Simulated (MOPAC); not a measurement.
**SiH3BrO2 (SMILES O[SiH](O)Br): PM3**

What is the adiabatic ionisation energy of SiH3BrO2 at PM3? 

The calculation is run with MOPAC 23.2.5.

1 further run of the same task is left out (set aside as unsound or not needed).

## (1) The structure to begin with

SiH3BrO2 has 7 atoms, charge 0, and is taken as a singlet. As SMILES, `O[SiH](O)Br`. All atoms were displaced at random from a relaxed shape. The run starts from this shape.

Bond lengths: O1–Si2 1.644 Å, Si2–O3 1.635 Å, Si2–Br4 2.223 Å, O1–H5 0.972 Å, Si2–H6 1.469 Å, O3–H7 0.965 Å. Angles: O1–Si2–O3 108.2°, O1–Si2–Br4 112.2°, O3–Si2–Br4 107.0°, O1–Si2–H6 106.2°, O3–Si2–H6 114.9°, Br4–Si2–H6 108.5°, Si2–O1–H5 117.9°, Si2–O3–H7 118.2°.

## (2) A structure relaxation at PM3

input.mop

```
DISP EF GRADIENTS GNORM=0.02 PRECISE CYCLES=300 PM3 THREADS=1 AUX(PRECISION=6)
BrH3O2Si
O[SiH](O)Br
O      0.110862     1.566462    -0.269038
Si     0.123208     0.051183     0.369732
O      0.736913    -0.969565    -0.750300
Br    -1.921973    -0.671563     0.854466
H     -0.311748     1.690612    -1.135656
H      0.894684     0.138896     1.617174
H      0.425746    -1.882963    -0.754365
```

Run with:

```sh
$ mopac input.mop
```

input.out:

```text
MOPAC v23.2.5
PM3 CALCULATION RESULTS

 *  PM3        - The PM3 Hamiltonian to be used
 *  PRECISE    - TIGHTER CRITERIA TO BE USED
 *  EF         - USE EF ROUTINE FOR MINIMUM SEARCH
 *  THREADS=1  - MULTI-THREADING NOT USED
 *  CYCLES=    - DO A MAXIMUM OF 300 STEPS
 *  GNORM      - EXIT WHEN GRADIENT NORM DROPS BELOW 0.020
 *  AUX        - OUTPUT AUXILIARY INFORMATION
 *  GRADIENTS  - ALL GRADIENTS TO BE PRINTED
 *  DISP       - PRINT DISPERSION AND HYDROGEN BOND ENERGIES
DISP EF GRADIENTS GNORM=0.02 PRECISE CYCLES=300 PM3 THREADS=1 AUX(PRECISION=6)
 BrH3O2Si
 O[SiH](O)Br
   ATOM   CHEMICAL          X               Y               Z
  NUMBER   SYMBOL      (ANGSTROMS)     (ANGSTROMS)     (ANGSTROMS)

     1       O          0.11086200  *   1.56646200  *  -0.26903800  *
     2      Si          0.12320800  *   0.05118300  *   0.36973200  *
     3       O          0.73691300  *  -0.96956500  *  -0.75030000  *
     4      Br         -1.92197300  *  -0.67156300  *   0.85446600  *
     5       H         -0.31174800  *   1.69061200  *  -1.13565600  *
     6       H          0.89468400  *   0.13889600  *   1.61717400  *
     7       H          0.42574600  *  -1.88296300  *  -0.75436500  *

          CARTESIAN COORDINATES

    NO.       ATOM           X           Y           Z

     1         O          0.1109      1.5665     -0.2690
     2        Si          0.1232      0.0512      0.3697
     3         O          0.7369     -0.9696     -0.7503
     4        Br         -1.9220     -0.6716      0.8545
     5         H         -0.3117      1.6906     -1.1357
     6         H          0.8947      0.1389      1.6172
     7         H          0.4257     -1.8830     -0.7544

           Empirical Formula: H3 O2 Si Br  =     7 atoms

      MOLECULAR POINT GROUP   :   C1

      RHF CALCULATION, NO. OF DOUBLY OCCUPIED LEVELS = 13

          Geometry optimization using EF

          DIAGONAL MATRIX USED AS START HESSIAN

 CYCLE:     1 TIME:   0.008 TIME LEFT:  2.00D  GRAD.:    86.208 HEAT: -177.9039
 CYCLE:     2 TIME:   0.004 TIME LEFT:  2.00D  GRAD.:    35.943 HEAT: -179.5043
 CYCLE:     3 TIME:   0.000 TIME LEFT:  2.00D  GRAD.:    21.242 HEAT: -180.3147
 CYCLE:     4 TIME:   0.004 TIME LEFT:  2.00D  GRAD.:    35.868 HEAT: -180.5457
 CYCLE:     5 TIME:   0.000 TIME LEFT:  2.00D  GRAD.:    19.728 HEAT: -181.0279
 CYCLE:     6 TIME:   0.004 TIME LEFT:  2.00D  GRAD.:    15.295 HEAT: -181.1283
 CYCLE:     7 TIME:   0.004 TIME LEFT:  2.00D  GRAD.:     4.402 HEAT: -181.2343
 CYCLE:     8 TIME:   0.004 TIME LEFT:  2.00D  GRAD.:     7.179 HEAT: -181.2430
 CYCLE:     9 TIME:   0.000 TIME LEFT:  2.00D  GRAD.:     2.268 HEAT: -181.2649
 CYCLE:    10 TIME:   0.000 TIME LEFT:  2.00D  GRAD.:     1.162 HEAT: -181.2688
 CYCLE:    11 TIME:   0.004 TIME LEFT:  2.00D  GRAD.:     1.336 HEAT: -181.2721
 CYCLE:    12 TIME:   0.000 TIME LEFT:  2.00D  GRAD.:     1.746 HEAT: -181.2785
 CYCLE:    13 TIME:   0.004 TIME LEFT:  2.00D  GRAD.:     1.197 HEAT: -181.2811
 CYCLE:    14 TIME:   0.000 TIME LEFT:  2.00D  GRAD.:     0.756 HEAT: -181.2827
 CYCLE:    15 TIME:   0.004 TIME LEFT:  2.00D  GRAD.:     0.658 HEAT: -181.2832
 CYCLE:    16 TIME:   0.000 TIME LEFT:  2.00D  GRAD.:     0.818 HEAT: -181.2849
 CYCLE:    17 TIME:   0.004 TIME LEFT:  2.00D  GRAD.:     0.729 HEAT: -181.2858
 CYCLE:    18 TIME:   0.000 TIME LEFT:  2.00D  GRAD.:     1.113 HEAT: -181.2880
 CYCLE:    19 TIME:   0.004 TIME LEFT:  2.00D  GRAD.:     0.572 HEAT: -181.2892
 CYCLE:    20 TIME:   0.000 TIME LEFT:  2.00D  GRAD.:     0.479 HEAT: -181.2897
 CYCLE:    21 TIME:   0.004 TIME LEFT:  2.00D  GRAD.:     0.420 HEAT: -181.2918
 CYCLE:    22 TIME:   0.004 TIME LEFT:  2.00D  GRAD.:     0.257 HEAT: -181.2923
 CYCLE:    23 TIME:   0.000 TIME LEFT:  2.00D  GRAD.:     0.188 HEAT: -181.2925
 CYCLE:    24 TIME:   0.004 TIME LEFT:  2.00D  GRAD.:     0.157 HEAT: -181.2925
 CYCLE:    25 TIME:   0.000 TIME LEFT:  2.00D  GRAD.:     0.135 HEAT: -181.2926
 CYCLE:    26 TIME:   0.004 TIME LEFT:  2.00D  GRAD.:     0.119 HEAT: -181.2927
 CYCLE:    27 TIME:   0.000 TIME LEFT:  2.00D  GRAD.:     0.091 HEAT: -181.2928
 CYCLE:    28 TIME:   0.004 TIME LEFT:  2.00D  GRAD.:     0.068 HEAT: -181.2928
 CYCLE:    29 TIME:   0.000 TIME LEFT:  2.00D  GRAD.:     0.060 HEAT: -181.2928
 CYCLE:    30 TIME:   0.004 TIME LEFT:  2.00D  GRAD.:     0.056 HEAT: -181.2928
 CYCLE:    31 TIME:   0.000 TIME LEFT:  2.00D  GRAD.:     0.051 HEAT: -181.2928
 CYCLE:    32 TIME:   0.004 TIME LEFT:  2.00D  GRAD.:     0.026 HEAT: -181.2928
 CYCLE:    33 TIME:   0.000 TIME LEFT:  2.00D  GRAD.:     0.024 HEAT: -181.2928
 CYCLE:    34 TIME:   0.004 TIME LEFT:  2.00D  GRAD.:     0.021 HEAT: -181.2928
 CYCLE:    35 TIME:   0.004 TIME LEFT:  2.00D  GRAD.:     0.018 HEAT: -181.2928

     GRADIENT =  0.01798 IS LESS THAN CUTOFF =  0.02000

 -------------------------------------------------------------------------------
 DISP EF GRADIENTS GNORM=0.02 PRECISE CYCLES=300 PM3 THREADS=1 AUX(PRECISION=6)
 BrH3O2Si
 O[SiH](O)Br

     GEOMETRY OPTIMISED USING EIGENVECTOR FOLLOWING (EF).
     SCF FIELD WAS ACHIEVED

                              PM3 CALCULATION

          FINAL HEAT OF FORMATION =       -181.29284 KCAL/MOL =    -758.52926 KJ/MOL

          TOTAL ENERGY            =     -24534.05677 KCAL/MOL = ELECTRONIC ENERGY + CORE-CORE REPULSION
          ENERGY OF ATOMS         =      24352.76393 KCAL/MOL
                              SUM =       -181.29284 KCAL/MOL
          DISPERSION ENERGY       =          0.00000 KCAL/MOL
                              SUM =       -181.29284 KCAL/MOL = FINAL HEAT OF FORMATION

          TOTAL ENERGY            =      -1063.89740 EV
          ELECTRONIC ENERGY       =      -2447.77562 EV
          CORE-CORE REPULSION     =       1383.87823 EV
          COSMO AREA              =        117.94 SQUARE ANGSTROMS
          COSMO VOLUME            =        107.45 CUBIC ANGSTROMS

          GRADIENT NORM           =          0.01798          =       0.00679 PER ATOM
          IONIZATION POTENTIAL    =         10.733580 EV
          HOMO LUMO ENERGIES (EV) =        -10.734 -0.740
          NO. OF FILLED LEVELS    =         13
          MOLECULAR WEIGHT        =        143.0120         POINT GROUP:  C1

          MOLECULAR DIMENSIONS (Angstroms)

            Atom       Atom       Distance
            H     7    H     5     3.63666
           Br     4    O     3     3.10571
            H     6    H     5     2.67699

          SCF CALCULATIONS        =         40

          WALL-CLOCK TIME         =      0.090 SECONDS
          COMPUTATION TIME        =      0.050 SECONDS

       FINAL  POINT  AND  DERIVATIVES

   PARAMETER     ATOM    TYPE            VALUE        GRADIENT
      1          1  O    CARTESIAN X     0.097051      0.001367  KCAL/ANGSTROM
      2          1  O    CARTESIAN Y     1.601426     -0.004131  KCAL/ANGSTROM
      3          1  O    CARTESIAN Z    -0.294517      0.000386  KCAL/ANGSTROM
      4          2 Si    CARTESIAN X     0.203025      0.003653  KCAL/ANGSTROM
      5          2 Si    CARTESIAN Y     0.086198     -0.001033  KCAL/ANGSTROM
      6          2 Si    CARTESIAN Z     0.387476      0.000073  KCAL/ANGSTROM
      7          3  O    CARTESIAN X     0.721536      0.006026  KCAL/ANGSTROM
      8          3  O    CARTESIAN Y    -0.987705      0.001118  KCAL/ANGSTROM
      9          3  O    CARTESIAN Z    -0.785930     -0.004518  KCAL/ANGSTROM
     10          4 Br    CARTESIAN X    -1.960790      0.007171  KCAL/ANGSTROM
     11          4 Br    CARTESIAN Y    -0.693145      0.003580  KCAL/ANGSTROM
     12          4 Br    CARTESIAN Z     0.864421      0.004305  KCAL/ANGSTROM
     13          5  H    CARTESIAN X    -0.251103     -0.004678  KCAL/ANGSTROM
     14          5  H    CARTESIAN Y     1.666116      0.001110  KCAL/ANGSTROM
     15          5  H    CARTESIAN Z    -1.171047     -0.002790  KCAL/ANGSTROM
     16          6  H    CARTESIAN X     0.875727     -0.009737  KCAL/ANGSTROM
     17          6  H    CARTESIAN Y     0.104346     -0.001945  KCAL/ANGSTROM
     18          6  H    CARTESIAN Z     1.720499      0.001281  KCAL/ANGSTROM
     19          7  H    CARTESIAN X     0.424640     -0.003803  KCAL/ANGSTROM
     20          7  H    CARTESIAN Y    -1.883624      0.001302  KCAL/ANGSTROM
     21          7  H    CARTESIAN Z    -0.761130      0.001264  KCAL/ANGSTROM

   ATOM   CHEMICAL          X               Y               Z
  NUMBER   SYMBOL      (ANGSTROMS)     (ANGSTROMS)     (ANGSTROMS)

     1       O          0.09705057  *   1.60142617  *  -0.29451749  *
     2      Si          0.20302468  *   0.08619806  *   0.38747607  *
     3       O          0.72153598  *  -0.98770482  *  -0.78592968  *
     4      Br         -1.96079036  *  -0.69314493  *   0.86442086  *
     5       H         -0.25110259  *   1.66611559  *  -1.17104748  *
     6       H          0.87572688  *   0.10434606  *   1.72049947  *
     7       H          0.42463952  *  -1.88362356  *  -0.76112959  *

                             CARTESIAN COORDINATES

   1    O        0.097050568     1.601426168    -0.294517489
   2   Si        0.203024676     0.086198060     0.387476071
   3    O        0.721535983    -0.987704823    -0.785929681
   4   Br       -1.960790363    -0.693144929     0.864420857
   5    H       -0.251102593     1.666115595    -1.171047484
   6    H        0.875726876     0.104346058     1.720499471
   7    H        0.424639517    -1.883623563    -0.761129585

           Empirical Formula: H3 O2 Si Br  =     7 atoms

      MOLECULAR POINT GROUP   :   C1

                  EIGENVALUES
 -36.37797 -36.19360 -17.85279 -17.36926 -17.05069 -14.98338 -14.36344 -12.97708
 -12.71093 -11.81497 -11.06704 -11.02653 -10.73358  -0.74048   0.60581   1.15797
   2.02224   4.93458   5.15361

              NET ATOMIC CHARGES AND DIPOLE CONTRIBUTIONS

  ATOM NO.   TYPE          CHARGE      No. of ELECS.   s-Pop       p-Pop
    1          O          -0.454017        6.4540     1.75061     4.70340
    2         Si           1.096450        2.9036     0.91800     1.98555
    3          O          -0.501216        6.5012     1.75215     4.74906
    4         Br          -0.507394        7.5074     1.89188     5.61551
    5          H           0.215591        0.7844     0.78441
    6          H          -0.078594        1.0786     1.07859
    7          H           0.229180        0.7708     0.77082
 DIPOLE           X         Y         Z       TOTAL
 POINT-CHG.     3.776     0.641    -0.232     3.837
 HYBRID        -0.566    -0.546    -0.781     1.108
 SUM            3.210     0.095    -1.012     3.368

          ATOMIC ORBITAL ELECTRON POPULATIONS

     Atom    s        px        py        pz
    1  O   1.75061   1.80985   1.53112   1.36244
    2 Si   0.91800   0.62566   0.60289   0.75699
    3  O   1.75215   1.78774   1.28829   1.67303
    4 Br   1.89188   1.69863   1.93896   1.97792
    5  H   0.78441
    6  H   1.07859
    7  H   0.77082

 *                    *
 * JOB ENDED NORMALLY *
 *                    *

 TOTAL JOB TIME:             0.09 SECONDS

 == MOPAC DONE ==
```

Run time: 0.12 s. Hardware: 1 thread of Intel Xeon Platinum 8375C at 2.90GHz (Ice Lake), shared host.

The path in brief:

| step | energy from the first frame kept (eV) | largest force (eV/Å) |
| --- | --- | --- |
| 0 | 0.0000 | 2.2502 |
| 2 | -0.1045 | 0.6962 |
| 4 | -0.1355 | 0.4430 |
| 6 | -0.1444 | 0.1094 |
| 8 | -0.1457 | 0.0555 |
| 10 | -0.1461 | 0.0328 |
| 12 | -0.1464 | 0.0261 |
| 14 | -0.1465 | 0.0163 |
| 16 | -0.1467 | 0.0181 |
| 18 | -0.1468 | 0.0154 |
| 20 | -0.1469 | 0.0112 |
| 22 | -0.1469 | 0.0051 |
| 24 | -0.1469 | 0.0036 |
| 26 | -0.1470 | 0.0024 |
| 28 | -0.1470 | 0.0016 |
| 30 | -0.1470 | 0.0013 |
| 32 | -0.1470 | 0.0005 |
| 34 | -0.1470 | 0.0004 |

After the run. Bond lengths: O1–Si2 1.665 Å, Si2–O3 1.673 Å, Si2–Br4 2.349 Å, O1–H5 0.945 Å, Si2–H6 1.493 Å, O3–H7 0.944 Å. Angles: O1–Si2–O3 108.5°, O1–Si2–Br4 109.1°, O3–Si2–Br4 102.4°, O1–Si2–H6 112.5°, O3–Si2–H6 119.6°, Br4–Si2–H6 103.8°, Si2–O1–H5 117.7°, Si2–O3–H7 119.6°.

(Continued in part 2 of 2.)
